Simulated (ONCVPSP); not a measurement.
# An ONCV potential for platinum, from input to tests

Task: generate the file, and judge it by its errors in other configurations, its logarithmic derivatives, its ghosts and its cutoff.

The numbers are computed with ONCVPSP 4.0.1.1 (patched build) (LDA (Perdew-Wang 92), scalar-relativistic, spin-unpolarised reference atom).

**1. The atom and the settings**

Typed settings, in words:

```
element                 : platinum (Pt, Z = 78)
type                    : optimised norm-conserving Vanderbilt (ONCV)
frozen core             : [Kr] 4d10 4f14
valence charge          : 18
reference configuration : 5s2 5p6 5d9 6s1
partial waves           : 5s+6s: rc 1.80 bohr, ncon 4, nbas 7, qcut 7.8 1/bohr, 2 projectors; 5p: rc 1.10 bohr, ncon 4, nbas 9, qcut 6.1 1/bohr, 2 projectors, debl 2.2 Ha; 5d: rc 1.10 bohr, ncon 4, nbas 8, qcut 8.2 1/bohr, local
local potential         : the d channel
core correction         : not asked for
```

An earlier all-electron run gives the scale for the radii.

All-electron outer shells of the reference configuration (LDA (PZ), scalar-relativistic, ld1.x):

```tsv
shell	level (eV)	outermost node (bohr)	outermost maximum (bohr)
5s	-102.20	0.49	0.87
4f	-70.51	–	0.38
5p	-56.29	0.53	0.98
5d	-6.38	0.57	1.26
6s	-5.97	1.14	2.38
6p	-0.96	1.36	3.55
```

**2. Generating the potential**

Pt.dat reads:

```
# ATOM AND REFERENCE CONFIGURATION
# atsym  z   nc   nv     iexc    psfile
  Pt 78.00   10    4  -001012      upf
#
#   n    l    f
    1    0    2.00
    2    0    2.00
    2    1    6.00
    3    0    2.00
    3    1    6.00
    3    2   10.00
    4    0    2.00
    4    1    6.00
    4    2   10.00
    4    3   14.00
    5    0    2.00
    5    1    6.00
    5    2    9.00
    6    0    1.00
#
# PSEUDOPOTENTIAL AND OPTIMIZATION
# lmax
    2
#
#   l,   rc,      ep,       ncon, nbas, qcut
    0    1.80    0.00    4    7    7.80
    1    1.10    0.00    4    9    6.10
    2    1.10    0.00    4    8    8.20
#
# LOCAL POTENTIAL
# lloc, lpopt,  rc(5),   dvloc0
    2    5    1.10    0.00
#
# VANDERBILT-KLEINMAN-BYLANDER PROJECTORs
# l, nproj, debl
    0    2    3.60
    1    2    2.20
    2    0    3.30
#
# MODEL CORE CHARGE
# icmod, fcfact, rcfact
    0    0.00    0.00
#
# LOG DERIVATIVE ANALYSIS
# epsh1, epsh2, depsh
   -5.00    5.00    0.04
#
# OUTPUT GRID
# rlmax, drl
    6.00    0.01
#
# TEST CONFIGURATIONS
# ncnf
    4
# nvcnf
#   n    l    f
    4
    5    0    2.00
    5    1    6.00
    5    2    9.00
    6    0    0.00
#
    4
    5    0    2.00
    5    1    6.00
    5    2    8.00
    6    0    0.00
#
    4
    5    0    2.00
    5    1    6.00
    5    2    7.00
    6    0    0.00
#
    4
    5    0    2.00
    5    1    6.00
    5    2    9.00
    6    0    0.50
#
```

Run with:

```bash
oncvpsp.x < Pt.dat > Pt.out
```

The output, Pt.out (without the consistency checks and plot data):

```text
ONCVPSP  (Optimized Norm-Conservinng Vanderbilt PSeudopotential)
scalar-relativistic version 4.0.1.1, modified

#   n    l    f        energy (Ha)
    1    0    2.00    -2.8802521E+03
    2    0    2.00    -5.0603005E+02
    2    1    6.00    -4.3867820E+02
    3    0    2.00    -1.1884975E+02
    3    1    6.00    -9.9241054E+01
    3    2   10.00    -7.7952971E+01
    4    0    2.00    -2.5514891E+01
    4    1    6.00    -1.9082906E+01
    4    2   10.00    -1.1273897E+01
    4    3   14.00    -2.5909448E+00
    5    0    2.00    -3.7558498E+00
    5    1    6.00    -2.0684758E+00
    5    2    9.00    -2.3429091E-01
    6    0    1.00    -2.1908751E-01

Reference configufation results
  iterations    27
  all-electron total energy (Ha)   -1.84032374D+04

Begin loop to  construct optimized pseudo wave functions
and semi-local pseudopoentials for all angular momenta

Calculating optimized projector #   1

 for l=   0

    Fraction of norm inside rc  0.987624
    Optimizing pswf for qcut=   7.80 a_B^-1,  ecut=  30.45 Ha
    Residual kinetic energy error=  2.10D-07 Ha

    Energy error per electron        Cutoff
         Ha          eV             Ha
         0.01000     0.27211       11.86
         0.00100     0.02721       18.30
         0.00010     0.00272       22.24
         0.00001     0.00027       25.49

Calculating optimized projector #   2

 for l=   0

    Fraction of norm inside rc  0.123317
    Optimizing pswf for qcut=   7.80 a_B^-1,  ecut=  30.45 Ha
    Residual kinetic energy error=  8.82D-07 Ha

    Energy error per electron        Cutoff
         Ha          eV             Ha
         0.01000     0.27211        8.26
         0.00100     0.02721       18.52
         0.00010     0.00272       23.34
         0.00001     0.00027       26.97

   Wellstate for l =  1  n =  6
     eigenvalue =   0.1315
     asymptotic potential =   0.6315
     half-point radius =  4.6599

Calculating optimized projector #   1

 for l=   1

    Fraction of norm inside rc  0.536293
    Optimizing pswf for qcut=   6.09 a_B^-1,  ecut=  18.53 Ha
    Residual kinetic energy error=  3.09D-02 Ha

    Energy error per electron        Cutoff
         Ha          eV             Ha
         0.01000     0.27211       46.64
         0.00100     0.02721      205.77
         0.00010     0.00272      237.26
         0.00001     0.00027      321.53

Calculating optimized projector #   2

 for l=   1

    Fraction of norm inside rc  0.041046
    Optimizing pswf for qcut=   6.09 a_B^-1,  ecut=  18.53 Ha
    Residual kinetic energy error=  4.31D-03 Ha

    Energy error per electron        Cutoff
         Ha          eV             Ha
         0.01000     0.27211        9.45
         0.00100     0.02721       43.67
         0.00010     0.00272      240.55
         0.00001     0.00027      297.15

Calculating optimized projector #   1

 for l=   2

    Fraction of norm inside rc  0.202371
    Optimizing pswf for qcut=   8.22 a_B^-1,  ecut=  33.76 Ha
    Residual kinetic energy error=  1.34D-04 Ha

    Energy error per electron        Cutoff
         Ha          eV             Ha
         0.01000     0.27211       14.63
         0.00100     0.02721       18.80
         0.00010     0.00272       74.16
         0.00001     0.00027      194.35

Construct Vanderbilt / Kleinmman-Bylander projectors

B matrix Hermiticity error, ll=   0
   1   2    5.8381E-04

  Orthonormal projector coefficients  3.2044E+02  4.2766E+00

B matrix Hermiticity error, ll=   1
   1   2    3.1852E-04

  Orthonormal projector coefficients -1.5916E+01  1.0068E+01

Pseudoatom total energy -120.461274

Diagnostic tests using Vanderbilt-Kleinman-Bylander pseudopotentials
  1 or more projectors used as specified by nproj input data

   l    rcore       rmatch      e in        delta e   norm test  slope test

   0   1.8090016   1.8639268  -3.7558498   0.0000169   0.9998465   0.9998197
   0   1.8090016   1.8639268  -0.2190875   0.0000046   1.0000853   1.0000548

   1   1.1010488   1.1344790  -2.0684758  -0.0000450   1.0002298   1.0002851
   1   1.1010488   1.1344790   0.1315242  -0.0000201   1.0005396   1.0005396

   2   1.1010488   1.1344790  -0.2342909   0.0000439   1.0000394   1.0000552

 Testing for bound ghosts
   n   l    E NL Schr. Eq   E Basis Diag.   E Cutoff

   1   0       -3.755833       -3.749372     58.62
   2   0       -0.219083       -0.195234     58.62

   2   1       -2.068521       -2.067189    325.31

 Testing for highly-localized positive-energy ghosts
       l    <radius>/rc     E Basis Diag.   E Cutoff

       0        0.275552      243.151616     58.62  WARNING - GHOST(+)

Test configuration 0

   n   l     f        eae           eps        diff
   1   0  2.0000-2880.25205183
   2   0  2.0000 -506.03004782
   2   1  6.0000 -438.67820375
   3   0  2.0000 -118.84974509
   3   1  6.0000  -99.24105443
   3   2 10.0000  -77.95297061
   4   0  2.0000  -25.51489100
   4   1  6.0000  -19.08290584
   4   2 10.0000  -11.27389747
   4   3 14.0000   -2.59094482
   5   0  2.0000   -3.75584978   -3.75583287    1.69D-05
   5   1  6.0000   -2.06847579   -2.06852081   -4.50D-05
   5   2  9.0000   -0.23429091   -0.23424704    4.39D-05
   6   0  1.0000   -0.21908751   -0.21908294    4.58D-06

    Total energies and differences
      AE_ref= -1.84032374D+04  AE_tst= -1.84032374D+04  dif=  0.00D+00
      PS_ref= -1.20461274D+02  PS_tst= -1.20461274D+02  dif=  5.68D-14
      PSP excitation error= -5.68D-14

Test configuration 1

   n   l     f        eae           eps        diff
   1   0  2.0000-2880.55721376
   2   0  2.0000 -506.33242516
   2   1  6.0000 -438.98065521
   3   0  2.0000 -119.15286410
   3   1  6.0000  -99.54417528
   3   2 10.0000  -78.25581593
   4   0  2.0000  -25.81842067
   4   1  6.0000  -19.38643600
   4   2 10.0000  -11.57735517
   4   3 14.0000   -2.89450704
   5   0  2.0000   -4.06076041   -4.06215073   -1.39D-03
   5   1  6.0000   -2.37492282   -2.37537323   -4.50D-04
   5   2  9.0000   -0.53628814   -0.53621452    7.36D-05

    Total energies and differences
      AE_ref= -1.84032374D+04  AE_tst= -1.84028869D+04  dif=  3.50D-01
      PS_ref= -1.20461274D+02  PS_tst= -1.20110635D+02  dif=  3.51D-01
      PSP excitation error= -1.64D-04

Test configuration 2

   n   l     f        eae           eps        diff
   1   0  2.0000-2881.02954710
   2   0  2.0000 -506.80609368
   2   1  6.0000 -439.45428084
   3   0  2.0000 -119.62541356
   3   1  6.0000 -100.01672073
   3   2 10.0000  -78.72861633
   4   0  2.0000  -26.29049736
   4   1  6.0000  -19.85848765
   4   2 10.0000  -12.04940143
   4   3 14.0000   -3.36611719
   5   0  2.0000   -4.52765628   -4.52900790   -1.35D-03
   5   1  6.0000   -2.83555918   -2.83585080   -2.92D-04
   5   2  8.0000   -0.96190439   -0.96171680    1.88D-04

    Total energies and differences
      AE_ref= -1.84032374D+04  AE_tst= -1.84021424D+04  dif=  1.09D+00
      PS_ref= -1.20461274D+02  PS_tst= -1.19366138D+02  dif=  1.10D+00
      PSP excitation error= -1.38D-04

Test configuration 3

   n   l     f        eae           eps        diff
   1   0  2.0000-2881.56578658
   2   0  2.0000 -507.34411878
   2   1  6.0000 -439.99229309
   3   0  2.0000 -120.16082620
   3   1  6.0000 -100.55212940
   3   2 10.0000  -79.26453412
   4   0  2.0000  -26.82449534
   4   1  6.0000  -20.39237114
   4   2 10.0000  -12.58318435
   4   3 14.0000   -3.89896654
   5   0  2.0000   -5.05131142   -5.05317943   -1.87D-03
   5   1  6.0000   -3.34975286   -3.34990462   -1.52D-04
   5   2  7.0000   -1.43557597   -1.43524008    3.36D-04

    Total energies and differences
      AE_ref= -1.84032374D+04  AE_tst= -1.84009475D+04  dif=  2.29D+00
      PS_ref= -1.20461274D+02  PS_tst= -1.18171254D+02  dif=  2.29D+00
      PSP excitation error= -1.37D-04

Test configuration 4

   n   l     f        eae           eps        diff
   1   0  2.0000-2880.39888515
   2   0  2.0000 -506.17560663
   2   1  6.0000 -438.82379582
   3   0  2.0000 -118.99567648
   3   1  6.0000  -99.38698669
   3   2 10.0000  -78.09877162
   4   0  2.0000  -25.66102965
   4   1  6.0000  -19.22904663
   4   2 10.0000  -11.42000741
   4   3 14.0000   -2.73711505
   5   0  2.0000   -3.90275362   -3.90336159   -6.08D-04
   5   1  6.0000   -2.21619623   -2.21642138   -2.25D-04
   5   2  9.0000   -0.38032933   -0.38026846    6.09D-05
   6   0  0.5000   -0.34938256   -0.34941519   -3.26D-05

    Total energies and differences
      AE_ref= -1.84032374D+04  AE_tst= -1.84030956D+04  dif=  1.42D-01
      PS_ref= -1.20461274D+02  PS_tst= -1.20319499D+02  dif=  1.42D-01
      PSP excitation error= -5.96D-05
```

Wall time 5.2 s (1 thread of Neoverse-N1, shared host).

All-electron and pseudo partial waves u(r) = r·R(r), from the program's wave files:

```csv
r (bohr),5p AE,5p PS,5s AE,5s PS
0.090,0.1713,0.0162,0.1222,0.1693
0.180,0.2463,0.0719,0.2762,0.3359
0.270,-0.3865,0.1648,-0.4990,0.4967
0.360,-0.5965,0.2771,-0.6508,0.6477
0.450,-0.3538,0.4079,-0.2414,0.7837
0.540,0.0690,0.5594,0.3155,0.8985
0.630,0.4797,0.7067,0.7790,0.9866
0.720,0.7940,0.8353,1.0734,1.0429
0.810,0.9948,0.9608,1.2090,1.0652
0.900,1.0946,1.0692,1.2244,1.0534
0.990,1.1170,1.1126,1.1614,1.0102
1.080,1.0854,1.0852,1.0544,0.9414
1.170,1.0196,1.0194,0.9280,0.8540
1.260,0.9348,0.9345,0.7984,0.7557
1.350,0.8416,0.8414,0.6753,0.6538
1.440,0.7473,0.7472,0.5637,0.5547
1.530,0.6566,0.6565,0.4657,0.4628
1.620,0.5721,0.5720,0.3817,0.3811
1.710,0.4952,0.4951,0.3107,0.3107
1.800,0.4263,0.4262,0.2516,0.2517
1.890,0.3654,0.3653,0.2029,0.2029
1.980,0.3120,0.3120,0.1630,0.1630
2.070,0.2657,0.2656,0.1305,0.1306
2.160,0.2257,0.2256,0.1043,0.1043
2.250,0.1913,0.1912,0.0831,0.0831
2.340,0.1618,0.1618,0.0661,0.0661
```

**3. Transferability, from the output's test configurations**

The tests as a table, with energies relative to 5s2 5p6 5d9 6s1.

| valence configuration | charge | ΔE all-electron (eV) | error AE − PS (meV) |
| --- | --- | --- | --- |
| 5s2 5p6 5d9 6s0 | +1 | 9.537 | -4.5 |
| 5s2 5p6 5d8 6s0 | +2 | 29.796 | -3.8 |
| 5s2 5p6 5d7 6s0 | +3 | 62.311 | -3.7 |
| 5s2 5p6 5d9 6s0.5 | +0.5 | 3.856 | -1.6 |

**4. Scattering by logarithmic derivatives**

Taken from the files of the generation run. The phase is arctan(r·R′/R) of the radial function R, unwrapped, with energies in Ha. A pole is an energy at which the radial function vanishes at the test radius. The pseudo phase is shifted by a multiple of π to meet the all-electron one at the reference energy. Levels narrower than the energy grid can be missing from the poles. The last column is the largest difference on the grid between −0.5 and +0.5 Ha.

```tsv
channel	radius (bohr)	reference (Ha)	poles AE	poles PS	window around the reference with phases within 0.05 rad (Ha)	largest difference near zero (rad)
s	1.83	-0.22	-3.62, 4.19	-3.62, 4.55	the whole range	0.002
p	1.11	-2.07	3.54	3.53	the whole range	0.000
d	1.11	-0.23	none	none	the whole range	0.001
```

Phases (rad) along the scan:

```csv
E (Ha),s AE,s PS,p AE,p PS
-4.96,1.278,1.279,0.496,0.495
-4.48,1.193,1.195,0.243,0.242
-4.00,0.435,0.441,-0.071,-0.071
-3.52,-1.639,-1.638,-0.398,-0.398
-3.04,-1.773,-1.772,-0.678,-0.678
-2.56,-1.843,-1.841,-0.891,-0.891
-2.08,-1.911,-1.909,-1.045,-1.045
-1.60,-1.999,-1.998,-1.158,-1.158
-1.12,-2.137,-2.135,-1.242,-1.242
-0.64,-2.389,-2.388,-1.308,-1.308
-0.16,-2.905,-2.904,-1.360,-1.360
0.32,-3.640,-3.638,-1.402,-1.402
0.80,-4.114,-4.110,-1.437,-1.437
1.28,-4.345,-4.339,-1.468,-1.468
1.76,-4.471,-4.464,-1.494,-1.494
2.24,-4.550,-4.542,-1.517,-1.517
2.72,-4.605,-4.595,-1.538,-1.538
3.20,-4.647,-4.635,-1.558,-1.558
3.68,-4.681,-4.667,-1.576,-1.576
4.16,-4.710,-4.693,-1.593,-1.594
4.64,-4.738,-4.717,-1.610,-1.611
```

**5. Convergence and ghost test**

Read off the output, the cutoffs (Ha) at which the residual kinetic energy of the hardest occupied pseudo-wave falls to 1 and 0.1 mHa per electron: 206 Ha and 237 Ha.

The program's own ghost test: no bound ghost flagged; GHOST(+) flagged for s at 6616.5 eV.

Cutoff (Ha) at which the first wave of each channel reaches a given error (Ha per electron):

```csv
error,s,p,d
1.0e-02,11.9,46.6,14.6
3.2e-03,15.5,137.5,16.7
1.0e-03,18.3,205.8,18.8
3.2e-04,20.4,223.2,20.9
1.0e-04,22.2,237.3,74.2
3.2e-05,24.0,283.6,174.4
1.0e-05,25.5,321.5,194.4
```

**6. Summary of results**

| quantity | value |
| --- | --- |
| cutoffs for 1 and 0.1 mHa per electron, occupied waves | 206 Ha and 237 Ha |
| bound ghosts | none found |
| GHOST(+) flags | none at low energy (1 near or above the test basis's cutoff) |
| largest test error (AE − PS) | -4.5 meV, for 5s2 5p6 5d9 6s0 |
| largest phase difference near zero energy, channels read | 0.002 rad |

In words: The worst unpolarised test, 5s2 5p6 5d9 6s0, is off by 4.5 meV on 9.5 eV; by total energies transferability rates as very good. The potential is very hard: the looser tolerance needs 206 Ha. At the looser tolerance the 5p wave is the slowest; 5d needs 19 Ha. No bound ghost shows below the valence levels. Near zero energy the phases of the channels with partial waves agree within 0.002 rad. These are tests on the free atom; a crystal test is still owed.
